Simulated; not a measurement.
# ZnBiO: a trial structure relaxed

The task: take a trial cell of ZnBiO to zero force and stress.

Method: DFT PBE, scalar-relativistic, plane waves, PAW.

## (1) The system as given

The structure is tetragonal, space group P4/mmm (No. 123). The conventional cell has a = 3.326 Å, b = 3.326 Å, c = 4.573 Å, α = 90.00°, β = 90.00°, γ = 90.00°. Zn (site symmetry 4/mmm) is surrounded by 2 Bi at 2.29 Å and 4 O at 2.35 Å. Around Bi (site symmetry 4/mmm) lie 2 Zn at 2.29 Å. Around O (site symmetry 4/mmm) lie 4 Zn at 2.35 Å.

As a file:

```cif
data_structure
_symmetry_space_group_name_H-M 'P4/mmm'
_symmetry_Int_Tables_number 123
_cell_length_a 3.3262
_cell_length_b 3.3262
_cell_length_c 4.5727
_cell_angle_alpha 90.000
_cell_angle_beta 90.000
_cell_angle_gamma 90.000
_cell_volume 50.59
loop_
_atom_site_label
_atom_site_type_symbol
_atom_site_symmetry_multiplicity
_atom_site_Wyckoff_symbol
_atom_site_fract_x
_atom_site_fract_y
_atom_site_fract_z
_atom_site_occupancy
Zn1 Zn 1 a 0.00000 0.00000 0.00000 1
Bi1 Bi 1 b 0.00000 0.00000 0.50000 1
O1 O 1 c 0.50000 0.50000 0.00000 1
```

Recipe of the guess: species swapped into a database cell of TiOF (P4/mmm, No. 123), with Zn on the Ti sites and Bi on the F sites. Its size is a rough estimate.

## (2) Probe: one point on a coarse mesh

Input file input.yaml:

```yaml
crystal:
  lattice:
    - [3.32618152, 0.0, 0.0]
    - [0.0, 3.32618152, 0.0]
    - [0.0, 0.0, 4.57271359]
  atoms:
    - { symbol: Zn, position: [0.0, 0.0, 0.0] }
    - { symbol: Bi, position: [0.0, 0.0, 0.5] }
    - { symbol: O, position: [0.5, 0.5, 0.0] }
basis:
  ecutwfc: 420
kpoints:
  mp_grid: { grid: [6, 6, 4] }
hamiltonian:
  xc: pbe
scf:
  occupations: { method: gaussian, width: 0.1 }
  lower_state_search: "off"
output:
  forces: true
  stress: true
  eigenvalues: true
```

Run with:

```bash
dft run input.yaml --threads 1 --pin off --max-ram 2560MiB --backend cpu --events-out ev --progress --plain --runs-dir out
```

Log, cut to the lines that bear on the results:

```text
Warning: RAYON_NUM_THREADS=1 ignored (pool sized by the plan → 1); use --threads N
[...]
Pseudopotentials: kind: paw
Pseudopotential: Zn, paw, valence charge 12, recommended cutoff 420 eV (normal), Zn.paw
Pseudopotential: Bi, paw, valence charge 15, recommended cutoff 420 eV (normal), Bi.paw
Pseudopotential: O, paw, valence charge 6, recommended cutoff 420 eV (normal), O.paw
Functional definition: PBE
[...]
Crystal: 3 atoms, lattice volume = 50.590 Å³
Basis set: ecut = 420 eV, 999 PW (Γ), exchange–correlation on 48×48×64 points (8 copies of the dense FFT grid, shifted against one another)
Bands: 21, of which v1, the nominal top of the filled ones, is band 17 counted from 1 (16 counted from 0)
Symmetry: 16 space group operations
[...]
E sigma→0 (E₀):  -16279.212089 eV
Entropy (-TS):   -0.010309 eV (-3.436 meV/atom)
Fermi energy:    10.832768 eV
[...]
--- Forces (eV/Å), atoms counted from 1 ---
  atom   1  Zn    -0.00000000     0.00000000     0.00000000
  atom   2  Bi     0.00000000     0.00000000     0.00000000
  atom   3  O      0.00000000    -0.00000000    -0.00000000
[...]
--- Stress (GPa, compression-positive) ---
       -9.412890       0.000000       0.000000
        0.000000      -9.412890      -0.000000
        0.000000      -0.000000      67.555070
  P = ⅓ Tr σ = 16.2431 GPa (162.431 kbar)
--- Band table (eV; the first three rows and the last of 30) ---
  k-point 0: bands = ["-12.3048", "-12.0538", "-11.9109", "-11.9109", "-11.7932", "-6.3169", "-1.7278", "3.7672", "3.7672", "3.8929", "4.1525", "4.2098", "6.2934", "8.5009", "8.5009", "11.2497", "11.9205", "14.5793", "14.5793", "18.5484", "19.5826"]
[...]
```

Wall time 1.5 s (1 thread of Intel Xeon at 2.60GHz (Ice Lake), shared host); peak memory 0.4 GiB.

From the probe: pressure 16.2 GPa, largest force 0.00 eV/Å, gap on this mesh none (metal). A cheap, loose relaxation comes first.

(Part 1 of 3 ends here.)
